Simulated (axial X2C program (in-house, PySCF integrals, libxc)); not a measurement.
# A two-component session on FlC⁺: EOM-IP-CCSD levels

Aim: EOM-IP-CCSD levels of FlC⁺, with spin–orbit coupling in the Hamiltonian from the start.

Program: an in-house X2C program for linear molecules on PySCF integrals. Level of theory: two-component X2C with atomic mean-field terms, Fl dyall-cv3z, C dyall-v3z. These are calculated values, not measurements.

## Step 1: Set-up

The input, task.json:

```json
{"zs": [114, 6], "q": 1, "bas": ["dyall-cv3z", "dyall-v3z"], "r0": 2.1, "eom": "ip", "rq": 0, "thr": -2.0, "nmax": 95, "grid": [1, 0.96, 1.045, 0.92, 1.09, 1.15]}
```

Keys: zs atomic numbers; q charge; bas basis sets; r0 starting distance in Å; eom kind of EOM run; thr threshold in hartree for freezing inner shells (an s shell follows its p shell); nmax most natural virtual spinors; grid distances as factors.

Launch:

```
> python soeom_b.py task.json out
```

Nuclei are Gaussian, cores are contracted, and the Gaunt term is on.

## Step 2: EOM-IP-CCSD at 2.333 Å

The scan is centred on the PBE0 minimum at charge 0, found in a step that isn't shown, not on the typed r0.

Reference: the closed shell FlC; 18 electrons correlated and 102 frozen, 90 virtual spinors; roots sought by Ω: 1/2: 4, 3/2: 3, 5/2: 1.

Output:

```text
two-component X2C + atomic mean field  HF
basis functions 224  fitting functions 1164  grid points 5081
iter        total energy     max residual
   1     -49661.258213582     2.42e+00
   2     -49661.315721935     2.01e-02
   3     -49661.318967600     4.43e-03
   4     -49661.320083239     4.61e-03
   5     -49661.320462437     2.63e-03
   6     -49661.320770157     7.29e-04
   7     -49661.320817659     1.91e-04
   8     -49661.320822167     8.08e-05
   9     -49661.320823123     4.46e-05
  10     -49661.320823264     2.29e-05
  11     -49661.320823296     8.51e-06
  12     -49661.320823300     2.34e-06
  13     -49661.320823301     6.35e-07
converged
one-electron -66833.99332083  Coulomb 17822.36393130  exact exchange -738.24602135  xc functional 0.00000000  nuclear repulsion 155.14668336  atomic mean-field constant -66.59209577
correlated 18  virtual 226  natural virtual 90  E(MP2) -0.553236624  MP2 remainder -0.045495477
iter   CCSD correlation   residual
   1     -0.484484741   1.76e-01
   2     -0.502249360   9.25e-02
   3     -0.508508440   6.22e-02
   4     -0.509930075   3.96e-02
   5     -0.511721559   2.56e-02
   6     -0.512408760   1.37e-02
   7     -0.512573354   7.57e-03
   8     -0.512782339   4.28e-03
   9     -0.512688950   2.06e-03
  10     -0.512726884   1.11e-03
  11     -0.512714263   7.66e-04
  12     -0.512716645   4.66e-04
  13     -0.512720168   2.12e-04
  14     -0.512721310   9.91e-05
  15     -0.512721836   4.63e-05
  16     -0.512722890   2.09e-05
  17     -0.512722972   1.05e-05
  18     -0.512723000   5.94e-06
  19     -0.512722978   3.69e-06
  20     -0.512722943   2.52e-06
  21     -0.512722895   1.74e-06
  22     -0.512722880   1.22e-06
(T) -0.019251961  T1 0.0281  D1 0.0738  max T2 0.246
EOM-IP-CCSD roots
2*Omega      energy/Eh   energy/eV  one-particle weight
    1       0.35476578      9.6537      0.927
    1       0.42150174     11.4696      0.009
    1       0.45481200     12.3761      0.020
    1       0.49715234     13.5282      0.004
    3       0.30503968      8.3006      0.864
    3       0.44475837     12.1025      0.007
    3       0.46797191     12.7342      0.005
    5       0.45817599     12.4676      0.000
```

T1 in the output is the amplitude norm over the root of the electron number; divide by √2 for the Lee–Taylor value.

```csv
Ω,vertical IE (eV),above lowest (cm⁻¹),spinor,weight
3/2,8.301,0,93% C pπ,0.86
1/2,9.654,10910,"55% Fl pπ, 20% Fl pσ, 13% C pσ",0.93
```

Run time: 36 s. Hardware: 1 thread of Arm Neoverse N1, shared host; peak memory 1.2 GiB.

## Step 3: EOM-IP-CCSD at 2.240 Å

```
  Ω  vertical IE (eV)  above lowest (cm⁻¹)                          spinor  weight
3/2             8.239                    0                        91% C pπ    0.88
1/2             9.753                12210  52% Fl pπ, 18% Fl pσ, 15% C pσ    0.92
```

Wall time 33 s (1 thread of Arm Neoverse N1, shared host); peak memory 1.2 GiB.

## Step 4: EOM-IP-CCSD at 2.438 Å

```csv
Ω,vertical IE (eV),above lowest (cm⁻¹),spinor,weight
3/2,8.399,0,94% C pπ,0.84
1/2,9.551,9290,"57% Fl pπ, 23% Fl pσ, 11% C pσ",0.94
```

It took 34 s on 1 thread of Arm Neoverse N1, shared host; peak memory 1.2 GiB.

## Step 5: EOM-IP-CCSD at 2.146 Å

| Ω | vertical IE (eV) | above lowest (cm⁻¹) | spinor | weight |
| --- | --- | --- | --- | --- |
| 3/2 | 8.205 | 0 | 89% C pπ | 0.89 |
| 1/2 | 9.859 | 13340 | 50% Fl pπ, 17% C pσ, 16% Fl pσ | 0.90 |

Wall time 35 s (1 thread of Arm Neoverse N1, shared host); peak memory 1.2 GiB.

## Step 6: EOM-IP-CCSD at 2.543 Å

```
  Ω  vertical IE (eV)  above lowest (cm⁻¹)                         spinor  weight
3/2             8.525                    0                       96% C pπ    0.82
1/2             9.460                 7540  59% Fl pπ, 25% Fl pσ, 9% C pσ    0.95
```

Run time: 39 s. Hardware: 1 thread of Arm Neoverse N1, shared host; peak memory 1.2 GiB.

## Step 7: EOM-IP-CCSD at 2.683 Å

```
  Ω  vertical IE (eV)  above lowest (cm⁻¹)                         spinor  weight
3/2             8.726                    0                       97% C pπ    0.80
1/2             9.361                 5120  61% Fl pπ, 27% Fl pσ, 7% C pσ    0.95
```

Wall time 35 s (1 thread of Arm Neoverse N1, shared host); peak memory 1.2 GiB.

## Step 8: Curves of the states

Energies in eV from the lowest point of the lowest state; states are followed by energy order within each Ω.

| R (Å) | (1)Ω=3/2 | (1)Ω=1/2 |
| --- | --- | --- |
| 2.146 | 0.0086 | 1.6631 |
| 2.240 | 0.0000 | 1.5136 |
| 2.333 | 0.0643 | 1.4174 |
| 2.438 | 0.1967 | 1.3481 |
| 2.543 | 0.3702 | 1.3046 |
| 2.683 | 0.6372 | 1.2720 |

Constants where two fits of the minimum agree (masses 289.000 and 12.000 u; curves that fail this test are left out):

```
   state  Te (cm⁻¹)  Re (Å)  ωe (cm⁻¹)
(1)Ω=3/2          0   2.201        476
```

## Step 9: Results

```
                                     quantity                             value
                       lowest root at 2.333 Å                 Ω = 3/2, 8.301 eV
next root with a one-particle weight over 0.6  Ω = 1/2, about 10910 cm⁻¹ higher
                          T1 of the reference                             0.020
                      lowest state, Re and ωe                 2.201 Å, 476 cm⁻¹
```

**Reading.** Removing an electron from the reference determinant of FlC costs 8.30 eV and empties a spinor of 93% C pπ. The closed-shell reference lies 1.00 eV above the lowest determinant found, so these energies count from an excited configuration. Errors of 0.1 to 0.3 eV are usual at this size, and roots led by higher excitations are left out, as are roots with a one-particle weight under 0.6, so the list is incomplete, and low states of that kind can be missing. T1 or the largest double amplitude of the reference is raised, which lowers the reliability. The bond is 0.075 Å shorter than in the closed-shell reference at CCSD (2.276 Å).
